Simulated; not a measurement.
# B2W: the cost of one run

Program: an electronic-structure code. Level of theory: DFT PBEsol, scalar-relativistic, plane waves, PAW. These are calculated values, not measurements.

2 further runs of the same task are left out: 2 set aside as unsound or not needed. Runs told in other sessions of the task aren't counted.

## 1. The starting structure

Symmetry: P6/mmm, No. 191, hexagonal system. Conventional cell: a = 2.959 Å, b = 2.959 Å, c = 2.916 Å, α = 90.00°, β = 90.00°, γ = 120.00°. Cr (site symmetry 6/mmm) is surrounded by 12 B at 2.25 Å. Around B (site symmetry -6m2) lie 3 B at 1.71 Å and 6 Cr at 2.25 Å.

Structure file:

```xyz
3
Lattice="2.9590 0.0000 0.0000 -1.4795 2.5625 0.0000 0.0000 0.0000 2.9159" Properties=species:S:1:pos:R:3 pbc="T T T"
Cr    0.0000    0.0000    0.0000
B     0.0000    1.7084    1.4579
B     1.4795    0.8542    1.4579
```

This cell was relaxed beforehand with the same method: volume 7.37 Å³/atom, gap on the mesh none (metal), site moments up to 0.5 μB.

## 2. Swap Cr → W

B2W starts from the relaxed positions of CrB2, with all lengths scaled by 1.048, a guess from tabulated radii.

## 3. Quick check of gap, pressure and forces (B2W)

The input, input.yaml:

```yaml
crystal:
  lattice:
    - [3.100660166, 0.0, 0.0]
    - [-1.550330083, 2.6852504723, 0.0]
    - [0.0, 0.0, 3.0554816853]
  atoms:
    - { symbol: W, position: [0.0, 0.0, 0.0] }
    - { symbol: B, position: [0.3333333333, 0.6666666667, 0.5] }
    - { symbol: B, position: [0.6666666667, 0.3333333333, 0.5] }
basis:
  ecutwfc: 420
kpoints:
  mp_grid: { grid: [6, 6, 6] }
hamiltonian:
  xc: pbesol
scf:
  occupations: { method: gaussian, width: 0.1 }
output:
  forces: true
  stress: true
  eigenvalues: true
```

Run with:

```console
$ dft run input.yaml --threads 1 --pin off --max-ram 2560MiB --backend cpu --events-out ev --progress --plain --runs-dir out
```

**Question.** How long does this run take on 1 thread of Arm Neoverse V1, shared host, and how much memory does it need?

About 1.1 s, with a peak of 0.27 GiB.
